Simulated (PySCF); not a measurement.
**1,5,5-trimethylcyclopentadiene (C₈H₁₂): a tour of settings**

Aim: see how 1,5,5-trimethylcyclopentadiene (C₈H₁₂) (`CC1=CC=CC1(C)C`) answers to the choice of functional, basis, grid and SCF options, and what happens with inputs that are wrong on purpose.

Programs: PySCF 2.14.0, with density-fitted response routines of our own. Each step states its level of theory. These are calculated values for one molecule, in the gas phase or a continuum, unless marked as measured. Atoms are numbered from 0 throughout.

## 1. Starting geometry

20 atoms, charge 0, multiplicity 1; geometry from: GFN2-xTB.

Bonds of the start (Å): C0–C1 1.49, C1–C2 1.34, C2–C3 1.45, C3–C4 1.34, C4–C5 1.51, C5–C6 1.53, C5–C7 1.53, C5–C1 1.52, C0–H8 1.09, C0–H9 1.09, C0–H10 1.09, C2–H11 1.08, C3–H12 1.08, C4–H13 1.07, C6–H14 1.09, C6–H15 1.09, C6–H16 1.09, C7–H17 1.09, C7–H18 1.09, C7–H19 1.09.

## 2. TDDFT and polarisability: LDA/def2-SVPD

What the job is given:

```
{"job": {"kind": "uv", "xc": "LDA", "basis": "def2-SVPD", "nstates": 6, "ntriplets": 0, "tda": false, "scf": {"damp": 0.3, "guess": "vsap"}}, "charge": 0, "multiplicity": 1}
C      1.771652    -0.422616    -1.128717
C      0.738503     0.409091    -0.458474
C      0.672940     1.746307    -0.391579
C     -0.502940     2.143697     0.358513
C     -1.162238     1.051816     0.754147
C     -0.445935    -0.183696     0.277757
C     -0.001363    -1.043423     1.465031
C     -1.341228    -1.004143    -0.656170
H      2.525833     0.208635    -1.592749
H      1.321128    -1.049542    -1.898676
H      2.261380    -1.080446    -0.410221
H      1.372336     2.443120    -0.820070
H     -0.773019     3.167813     0.548720
H     -2.069878     1.003509     1.327315
H      0.530396    -1.926360     1.117375
H      0.654177    -0.471733     2.118042
H     -0.868379    -1.365601     2.037404
H     -2.236521    -1.324436    -0.127770
H     -0.813536    -1.887310    -1.009700
H     -1.638455    -0.404005    -1.513214
```

Method: TDDFT LDA/def2-SVPD, vertical, gas phase, core orbitals frozen in the response.

Run with:

```bash
$ OMP_NUM_THREADS=1 python probes_run.py task.json out
```

One launch serves the whole session: the jobs run in the order shown.

What it wrote:

```text
damping 0.30 in the first 6 cycles
final grid: 154128 points
cycle   1  E = -286.0413171662  dE =  2.070e+01  |g| = 7.586e+00  |ddm| = 5.087e+02
cycle   2  E = -263.7053474339  dE =  2.234e+01  |g| = 1.140e+01  |ddm| = 5.017e+02
cycle   3  E = -210.7553611770  dE =  5.295e+01  |g| = 1.065e+01  |ddm| = 3.113e+02
cycle   4  E = -206.2524300387  dE =  4.503e+00  |g| = 1.360e+01  |ddm| = 3.806e+02
cycle   5  E = -202.5122787370  dE =  3.740e+00  |g| = 1.302e+01  |ddm| = 2.999e+02
cycle   6  E = -126.9292437539  dE =  7.558e+01  |g| = 1.621e+01  |ddm| = 4.479e+02
cycle   7  E = -53.4797124019  dE =  7.345e+01  |g| = 1.787e+01  |ddm| = 6.479e+02
cycle   8  E = -255.1970581077  dE = -2.017e+02  |g| = 8.916e+00  |ddm| = 5.866e+02
cycle   9  E = -258.7736978984  dE = -3.577e+00  |g| = 1.007e+01  |ddm| = 1.951e+02
cycle  10  E = -299.8220384178  dE = -4.105e+01  |g| = 4.230e+00  |ddm| = 8.612e+01
cycle  11  E = -293.1017625784  dE =  6.720e+00  |g| = 7.109e+00  |ddm| = 5.656e+01
cycle  12  E = -308.5376068127  dE = -1.544e+01  |g| = 1.131e+00  |ddm| = 4.931e+01
cycle  13  E = -308.3223473394  dE =  2.153e-01  |g| = 1.431e+00  |ddm| = 7.947e+00
cycle  14  E = -308.9113004704  dE = -5.890e-01  |g| = 2.354e-01  |ddm| = 4.662e+00
cycle  15  E = -308.9186710913  dE = -7.371e-03  |g| = 1.739e-01  |ddm| = 1.523e+00
cycle  16  E = -308.9261292627  dE = -7.458e-03  |g| = 5.160e-02  |ddm| = 6.133e-01
cycle  17  E = -308.9262373181  dE = -1.081e-04  |g| = 4.942e-02  |ddm| = 4.765e-01
cycle  18  E = -308.9268188577  dE = -5.815e-04  |g| = 1.821e-02  |ddm| = 2.252e-01
cycle  19  E = -308.9269041901  dE = -8.533e-05  |g| = 5.385e-03  |ddm| = 7.289e-02
cycle  20  E = -308.9269117662  dE = -7.576e-06  |g| = 1.635e-03  |ddm| = 2.059e-02
cycle  21  E = -308.9269125240  dE = -7.579e-07  |g| = 2.900e-04  |ddm| = 7.349e-03
cycle  22  E = -308.9269125425  dE = -1.844e-08  |g| = 1.089e-04  |ddm| = 1.178e-03
cycle  23  E = -308.9269125454  dE = -2.923e-09  |g| = 3.024e-05  |ddm| = 4.381e-04
cycle  24  E = -308.9269125457  dE = -2.558e-10  |g| = 6.482e-06  |ddm| = 1.437e-04
converged SCF energy = -308.9269125457

Static polarisability (au): isotropic 95.359, principal 77.424 101.518 107.135

Singlet excitations
state   eV       nm        f      main configurations
  1   4.6700    265.5   0.08601   H->L 0.96
  2   5.1262    241.9   0.00263   H->L+1 1.00
  3   5.9468    208.5   0.00202   H->L+3 1.00
  4   6.0088    206.3   0.00341   H->L+2 0.56, H-1->L 0.43
  5   6.0443    205.1   0.00017   H->L+4 1.00
  6   6.2282    199.1   0.00132   H-2->L 0.99
```

Run time: 67 s. Hardware: 1 thread of Intel Xeon Platinum 8488C, shared host; peak memory 0.71 GiB.

The orbitals next to the gap, with their largest atomic shares:

```
orbital     eV                      atoms
 HOMO−3  -7.87  C5 23 %, C4 14 %, C7 12 %
 HOMO−2  -7.68   C5 21 %, C1 20 %, C4 8 %
 HOMO−1  -7.45  C3 25 %, C2 22 %, C4 10 %
   HOMO  -5.20  C4 25 %, C1 23 %, C2 17 %
   LUMO  -1.55  C4 21 %, C1 20 %, C3 18 %
 LUMO+1  -0.07  C0 14 %, C7 11 %, C6 11 %
 LUMO+2   0.72  C3 19 %, C2 19 %, C1 11 %
```

With each of the 6 states as a Gaussian band of 0.4 eV half-width at 1/e, the curve within the window shown has maxima at 265 nm (ε 3,500), 206 nm (ε 270) L/(mol cm). Beyond the last state computed it falls off for lack of states. The curve at chosen wavelengths:

nm, ε (L/mol/cm) and a bar:
```
      190         68 
      195        143 #
      199        209 #
      204        261 ##
      208        260 ##
      213        216 #
      217        169 #
      222        134 #
      226        150 #
      231        260 ##
      236        514 ####
      240        849 #######
      245       1436 ############
      249       1997 #################
      254       2698 #######################
      258       3153 ###########################
      263       3475 ##############################
      268       3466 ##############################
      272       3241 ############################
      277       2769 ########################
      281       2313 ####################
      286       1739 ###############
      290       1324 ###########
      295        897 #######
      299        633 #####
      304        394 ###
```

Leading natural transition orbitals of singlet state 1: the hole lies on C1, C4 about 25 % each; C2 17 %; C3 11 %; the particle on C1, C4 about 17 % each; C3 13 %; C2 9 %.

Further results of this job:

```
           property  computed
  dipole moment (D)      0.71
polarisability (Å³)     14.13
 HOMO–LUMO gap (eV)      3.66
      −ε(HOMO) (eV)      5.20
```

The fields below are evaluated on a grid from the run's orbitals.

Frontier orbitals at LDA/def2-SVPD, with the share of their density that lies nearest to each atom:

```
orbital  energy (eV)                                         lies on
   HOMO        -5.20        C1, C4 about 26 % each; C2 16 %; C3 12 %
   LUMO        -1.55  C1, C4 about 21 % each; C2, C3 about 12 % each
```

ELF in a plane through or near 10 of the atoms.

Ten even steps from ' ' (0.00) to '@' (1.00):
```
                                                        
                                                        
                      ..::..                            
                  ::@@@@@@@@==                          
                  ::@@@@@@@@**    ..**##--              
                    ++%%@@%%++::++%%@@@@@@::            
            ==++==::++**--==%%##**@@@@@@@@::            
          ++@@@@@@%%--**%%++##--##==##**..              
          ++@@@@@@%%::--**..--##%%##::  ..++**::        
            --==----##%%++**%%::--++****@@@@@@@@==      
                    --==++::%%**##@@--::@@@@@@@@++      
                    ::==++==::..--++....**##**--..      
                                ..--++++--..            
                                    ....                
                                                        
                                                        
                                                        
                                                        
                                                        
                                                        
```
The map spans 11.2 Å across and 11.7 Å up, centred on the molecule. Atoms in the plane (x, y in Å): C0 (2.1, -0.6), C1 (0.9, 0.3), C2 (0.9, 1.7), C3 (-0.4, 2.2), C4 (-1.3, 1.2), C5 (-0.5, -0.1), H8 (3.0, -0.1), H11 (1.8, 2.3), H12 (-0.6, 3.2), H13 (-2.4, 1.2).

log10 of the density (e/Å³) in the same plane.

Values, 10 rows by 14 columns:
```
-4.0 -4.0 -4.0 -4.0 -4.0 -4.0 -4.0 -4.0 -4.0 -4.0 -4.0 -4.0 -4.0 -4.0
-4.0 -4.0 -4.0 -4.0 -3.6 -2.7 -2.3 -2.7 -3.5 -3.9 -4.0 -4.0 -4.0 -4.0
-4.0 -4.0 -4.0 -3.4 -2.3 -0.9  0.2 -0.9 -1.6 -1.5 -2.2 -3.5 -4.0 -4.0
-4.0 -4.0 -3.1 -1.9 -1.0 -0.3  0.9  0.2  0.1  0.3 -1.2 -2.7 -3.8 -4.0
-4.0 -4.0 -2.8 -1.2  0.0  0.7  0.0 -0.2  0.3 -0.5 -1.2 -1.6 -2.6 -3.8
-4.0 -4.0 -3.4 -2.3 -1.5 -0.3  1.2  0.0  0.1  0.3  0.2 -0.7 -2.0 -3.6
-4.0 -4.0 -3.6 -2.5 -1.7 -1.2 -1.0 -1.4 -1.2 -0.4 -0.8 -2.0 -2.9 -4.0
-4.0 -4.0 -4.0 -3.4 -2.7 -2.2 -2.0 -2.2 -2.4 -2.2 -2.4 -3.2 -4.0 -4.0
-4.0 -4.0 -4.0 -4.0 -4.0 -3.7 -3.5 -3.7 -4.0 -4.0 -4.0 -4.0 -4.0 -4.0
-4.0 -4.0 -4.0 -4.0 -4.0 -4.0 -4.0 -4.0 -4.0 -4.0 -4.0 -4.0 -4.0 -4.0
```
The map spans 11.2 Å across and 11.7 Å up, centred on the molecule. Atoms in the plane (x, y in Å): C0 (2.1, -0.6), C1 (0.9, 0.3), C2 (0.9, 1.7), C3 (-0.4, 2.2), C4 (-1.3, 1.2), C5 (-0.5, -0.1), H8 (3.0, -0.1), H11 (1.8, 2.3), H12 (-0.6, 3.2), H13 (-2.4, 1.2).

On the surface of density 0.002 e/bohr³ the electrostatic potential runs from -0.76 V near C3 to 0.67 V near H11.

## 3. Excited states and response: PBE0/def2-SVPD

Same as in step 2 but for these lines:

```diff
@@ -1,2 +1,2 @@
-{"job": {"kind": "uv", "xc": "LDA", "basis": "def2-SVPD", "nstates": 6, "ntriplets": 0, "tda": false, "scf": {"damp": 0.3, "guess": "vsap"}}, "charge": 0, "multiplicity": 1}
+{"job": {"kind": "uv", "xc": "PBE0", "basis": "def2-SVPD", "nstates": 6, "ntriplets": 0, "tda": false}, "charge": 0, "multiplicity": 1}
 C      1.771652    -0.422616    -1.128717
```

Level: TDDFT PBE0/def2-SVPD, vertical, gas phase, core orbitals frozen in the response.

What it wrote:

```text
coarse grid: 16128 points
cycle   1  E = -311.3538884795  dE =  1.010e+00  |g| = 4.429e-01  |ddm| = 1.313e+01
cycle   2  E = -311.3496442711  dE =  4.244e-03  |g| = 4.711e-01  |ddm| = 3.237e+00
cycle   3  E = -311.4105766562  dE = -6.093e-02  |g| = 4.458e-02  |ddm| = 1.543e+00
cycle   4  E = -311.4107926156  dE = -2.160e-04  |g| = 3.380e-02  |ddm| = 2.704e-01
cycle   5  E = -311.4110569172  dE = -2.643e-04  |g| = 8.876e-03  |ddm| = 1.318e-01
cycle   6  E = -311.4110764328  dE = -1.952e-05  |g| = 2.130e-03  |ddm| = 3.454e-02
cycle   7  E = -311.4110775942  dE = -1.161e-06  |g| = 1.800e-04  |ddm| = 7.786e-03
final grid: 154128 points
cycle   8  E = -311.4590018076  dE = -5.782e-05  |g| = 8.881e-03  |ddm| = 4.217e-01
cycle   9  E = -311.4589928497  dE =  8.958e-06  |g| = 1.063e-02  |ddm| = 7.706e-02
cycle  10  E = -311.4590228124  dE = -2.996e-05  |g| = 1.810e-03  |ddm| = 3.833e-02
cycle  11  E = -311.4590236386  dE = -8.262e-07  |g| = 2.556e-04  |ddm| = 7.021e-03
cycle  12  E = -311.4590236522  dE = -1.354e-08  |g| = 1.224e-04  |ddm| = 1.103e-03
cycle  13  E = -311.4590236558  dE = -3.593e-09  |g| = 1.698e-05  |ddm| = 4.068e-04
cycle  14  E = -311.4590236558  dE = -6.867e-11  |g| = 4.954e-06  |ddm| = 1.000e-04
converged SCF energy = -311.4590236558

Static polarisability (au): isotropic 91.053, principal 73.957 96.446 102.758

Singlet excitations
state   eV       nm        f      main configurations
  1   4.8928    253.4   0.09016   H->L 0.98
  2   5.7067    217.3   0.00247   H->L+1 0.97
  3   6.4050    193.6   0.00253   H->L+2 0.61, H->L+3 0.36
  4   6.4971    190.8   0.00340   H->L+3 0.61, H->L+2 0.36
  5   6.6431    186.6   0.00305   H->L+4 0.45, H-1->L 0.40, H->L+6 0.15
  6   6.9413    178.6   0.00110   H-2->L 0.96
```

Run time: 41 s. Hardware: 1 thread of Intel Xeon Platinum 8488C, shared host; peak memory 1.1 GiB.

Key values: HOMO -6.01 eV, LUMO -0.39 eV; lowest singlet 4.89 eV.

(Continued in part 2 of 3.)
